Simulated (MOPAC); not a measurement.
**PM7-HH run of C10H8O (SMILES Oc1cccc2ccccc12)**

Aim: the vertical ionisation energy of C10H8O at PM7-HH, from 2 runs. 

The results are computed with MOPAC 23.2.5.

8 further runs of the same task are left out: 8 set aside as unsound or not needed.

### Step 1. The structure to begin with

C10H8O: 19 atoms, total charge 0, spin state singlet. SMILES: `Oc1cccc2ccccc12`. The shape was relaxed beforehand at PM7-HH. This is one conformer, not always the lowest.

Some bond lengths: O1–C2 1.357 Å, C2–C3 1.380 Å, C3–C4 1.409 Å, C4–C5 1.373 Å, C5–C6 1.421 Å, C6–C7 1.424 Å, C7–C8 1.370 Å, C8–C9 1.417 Å, C9–C10 1.372 Å, C2–C11 1.427 Å, C6–C11 1.415 Å, C10–C11 1.420 Å, O1–H12 0.982 Å, C3–H13 1.088 Å, C4–H14 1.091 Å, C5–H15 1.087 Å. Some angles: O1–C2–C3 114.0°, O1–C2–C11 123.4°, C3–C2–C11 122.6°, C2–C3–C4 119.0°, C3–C4–C5 120.5°, C4–C5–C6 120.6°, C5–C6–C7 120.6°, C5–C6–C11 120.2°, C7–C6–C11 119.2°, C6–C7–C8 120.6°.

### Step 2. Vibrational wavenumbers at PM7-HH

c10h8o.mop reads:

```
SINGLET FORCE THERMO(298,398,100) PM7-HH AUX(PRECISION=6) THREADS=1
1-naphthol

O      2.888430 1     0.192215 1    -0.047851 1
C      1.624229 1     0.137547 1    -0.538082 1
C      1.552593 1     0.210307 1    -1.913904 1
C      0.289022 1     0.163602 1    -2.536521 1
C     -0.855072 1     0.047452 1    -1.785573 1
C     -0.786630 1    -0.028186 1    -0.368412 1
C     -1.973424 1    -0.148936 1     0.410095 1
C     -1.906595 1    -0.222251 1     1.776254 1
C     -0.650777 1    -0.178527 1     2.431486 1
C      0.507147 1    -0.062404 1     1.704908 1
C      0.466830 1     0.015700 1     0.287607 1
H      2.939689 1     0.142526 1     0.931683 1
H      2.461107 1     0.302462 1    -2.504690 1
H      0.237729 1     0.221548 1    -3.624600 1
H     -1.830729 1     0.011569 1    -2.264523 1
H     -2.932601 1    -0.181543 1    -0.104759 1
H     -2.810963 1    -0.314740 1     2.376832 1
H     -0.623337 1    -0.238735 1     3.518642 1
H      1.458684 1    -0.031080 1     2.229856 1
```

The run is started by

```bash
$ mopac c10h8o.mop
```

c10h8o.out:

```text
MOPAC v23.2.5
PM7-HH CALCULATION RESULTS
[...]
           Empirical Formula: C10 H8 O  =    19 atoms
      MOLECULAR POINT GROUP   :   Cs
[...]
 DIPOLE           X         Y         Z       TOTAL
 POINT-CHG.     0.892    -1.202    -0.003     1.497
 HYBRID        -0.569    -0.377    -0.000     0.683
 SUM            0.323    -1.579    -0.003     1.612
          GRADIENT NORM =   0.01659
[...]
          ZERO POINT ENERGY      90.903 KCAL/MOL
[...]
 FREQUENCY            71.80         C  8 -- C  9         +15.0% (313.1%)      0.0%
[...]
 FREQUENCY           148.59         C  9 -- C 10          +9.9% (156.6%)      0.0%
[...]
 FREQUENCY          2764.26         C  3 -- H 13         +42.7% ( 66.0%)    100.0%
[...]
 FREQUENCY          2769.20         C  9 -- H 18         +27.0% ( 52.4%)    100.0%
[...]
 FREQUENCY          2772.05         C  5 -- H 15         +23.0% ( 48.4%)    100.0%
[...]
 FREQUENCY          2790.18         O  1 -- H 12         +91.0% ( 95.4%)     99.1%
[...]
   TEMP. (K)   PARTITION FUNCTION   H.O.F.    ENTHALPY  HEAT CAPACITY ENTROPY
                                   KCAL/MOL   CAL/MOLE    CAL/K/MOL  CAL/K/MOL
 298.00  VIB.     0.6379D+02                  3564.0486    27.4424    20.2178
         ROT.     0.6922D+06                   888.2803     2.9808    29.7041
         INT.     0.4415D+08                  4452.3289    30.4232    49.9219
         TRA.     0.1674D+28                  1480.4672     4.9680    40.8063
         TOT.                       -2.868    5932.7961    35.3912    90.7282
 298.00  VIB.     0.6379D+02                  3564.0486    27.4424    20.2178
         ROT.     0.6922D+06                   888.2803     2.9808    29.7041
[...]
           FORCE CONSTANT IN CARTESIAN COORDINATES (Millidynes/A)
    ATOM   CHEMICAL       X               Y               Z
   NUMBER   SYMBOL  FORCE CONSTANT  FORCE CONSTANT  FORCE CONSTANT
      1       O        7.676242        4.872438        0.235544
      2       C       11.324152       12.143617        2.255219
      3       C       10.709417       10.786082        2.233301
      4       C       10.850291       10.704835        2.391201
      5       C        9.877760       11.357473        2.341873
      6       C       11.278816       11.363435        2.586298
      7       C        9.421723       11.972128        2.380650
      8       C       10.097436       11.425504        2.389256
      9       C       10.728155       10.741457        2.366016
     10       C        9.973841       11.473786        2.392360
[...]
 * JOB ENDED NORMALLY *
[...]
```

It took 0.75 s on 1 thread of Arm Neoverse V1, shared host.

### Step 3. The doublet cation: a single-point energy at PM7-HH

job.mop reads:

```
PM7-HH 1SCF CHARGE=1 DOUBLET DISP THREADS=1 AUX(PRECISION=6)
C10H8O

O      2.888430 1     0.192215 1    -0.047851 1
C      1.624229 1     0.137547 1    -0.538082 1
C      1.552593 1     0.210307 1    -1.913904 1
C      0.289022 1     0.163602 1    -2.536521 1
C     -0.855072 1     0.047452 1    -1.785573 1
C     -0.786630 1    -0.028186 1    -0.368412 1
C     -1.973424 1    -0.148936 1     0.410095 1
C     -1.906595 1    -0.222251 1     1.776254 1
C     -0.650777 1    -0.178527 1     2.431486 1
C      0.507147 1    -0.062404 1     1.704908 1
C      0.466830 1     0.015700 1     0.287607 1
H      2.939689 1     0.142526 1     0.931683 1
H      2.461107 1     0.302462 1    -2.504690 1
H      0.237729 1     0.221548 1    -3.624600 1
H     -1.830729 1     0.011569 1    -2.264523 1
H     -2.932601 1    -0.181543 1    -0.104759 1
H     -2.810963 1    -0.314740 1     2.376832 1
H     -0.623337 1    -0.238735 1     3.518642 1
H      1.458684 1    -0.031080 1     2.229856 1
```

The run is started by

```bash
$ mopac job.mop
```

job.out:

```text
MOPAC v23.2.5
PM7-HH CALCULATION RESULTS
[...]
           Empirical Formula: C10 H8 O  =    19 atoms
      MOLECULAR POINT GROUP   :   Cs
[...]
     SCF FIELD WAS ACHIEVED
[...]
                              SUM =        186.78204 KCAL/MOL = FINAL HEAT OF FORMATION
          TOTAL ENERGY            =      -1622.99564 EV
          ELECTRONIC ENERGY       =      -8318.53605 EV
          CORE-CORE REPULSION     =       6695.54041 EV
          COSMO AREA              =        173.70 SQUARE ANGSTROMS
          COSMO VOLUME            =        175.18 CUBIC ANGSTROMS
          IONIZATION POTENTIAL    =         13.854520 EV
          ALPHA SOMO LUMO (EV)    =        -13.855 -5.708
          BETA  SOMO LUMO (EV)    =        -14.476 -7.771
          NO. OF ALPHA ELECTRONS  =         27
          NO. OF BETA  ELECTRONS  =         26
          MOLECULAR WEIGHT        =        144.1726         POINT GROUP:  Cs
[...]
                             CARTESIAN COORDINATES
   1    O        2.888430000     0.192215000    -0.047851000
   2    C        1.624229000     0.137547000    -0.538082000
   3    C        1.552593000     0.210307000    -1.913904000
   4    C        0.289022000     0.163602000    -2.536521000
   5    C       -0.855072000     0.047452000    -1.785573000
   6    C       -0.786630000    -0.028186000    -0.368412000
   7    C       -1.973424000    -0.148936000     0.410095000
   8    C       -1.906595000    -0.222251000     1.776254000
   9    C       -0.650777000    -0.178527000     2.431486000
  10    C        0.507147000    -0.062404000     1.704908000
  11    C        0.466830000     0.015700000     0.287607000
  12    H        2.939689000     0.142526000     0.931683000
  13    H        2.461107000     0.302462000    -2.504690000
[...]
              NET ATOMIC CHARGES AND DIPOLE CONTRIBUTIONS
  ATOM NO.   TYPE          CHARGE      No. of ELECS.   s-Pop       p-Pop
    1          O          -0.309285        6.3093     1.84527     4.46402
    2          C           0.371590        3.6284     1.11268     2.51573
    3          C          -0.145111        4.1451     1.09785     3.04726
    4          C          -0.093876        4.0939     1.09449     2.99939
    5          C          -0.015138        4.0151     1.11029     2.90485
    6          C          -0.025136        4.0251     1.06333     2.96181
    7          C          -0.081172        4.0812     1.09810     2.98307
    8          C          -0.078754        4.0788     1.09807     2.98069
    9          C          -0.085052        4.0851     1.09698     2.98807
   10          C          -0.073204        4.0732     1.08946     2.98374
   11          C          -0.164835        4.1648     1.05994     3.10489
   12          H           0.345244        0.6548     0.65476
[...]
 DIPOLE           X         Y         Z       TOTAL
 POINT-CHG.    -0.678    -0.025    -0.279     0.733
 HYBRID         0.573     0.013     0.438     0.721
 SUM           -0.105    -0.012     0.159     0.191
[...]
 * JOB ENDED NORMALLY *
[...]
```

It took 0.06 s on 1 thread of Arm Neoverse V1, shared host.

### Step 4. Results

At PM7-HH:

| quantity | value |
| --- | --- |
| run 2, PM7-HH: heat of formation | -2.9 kcal/mol |
| run 2, PM7-HH: lowest harmonic wavenumber | 72 cm⁻¹ |
| run 2, PM7-HH: highest harmonic wavenumber | 2790 cm⁻¹ |
| run 2, PM7-HH: zero-point energy | 380.3 kJ/mol |
| doublet cation: total energy | -59.64399 Eh |
| doublet cation: HOMO energy (over α and β) | -13.86 eV |
| doublet cation: LUMO energy (over α and β) | -7.77 eV |
| doublet cation: dispersion energy | -11.66 kJ/mol |
| doublet cation: heat of formation | 186.8 kcal/mol |
| doublet cation: ⟨S²⟩ | 0.840 |
| vertical ionisation energy (to the doublet cation) | 8.224 eV |

Removing an electron at fixed nuclei costs 8.22 eV (793 kJ/mol). All 51 modes (run 2, PM7-HH) are real, so the shape is a minimum at this level.
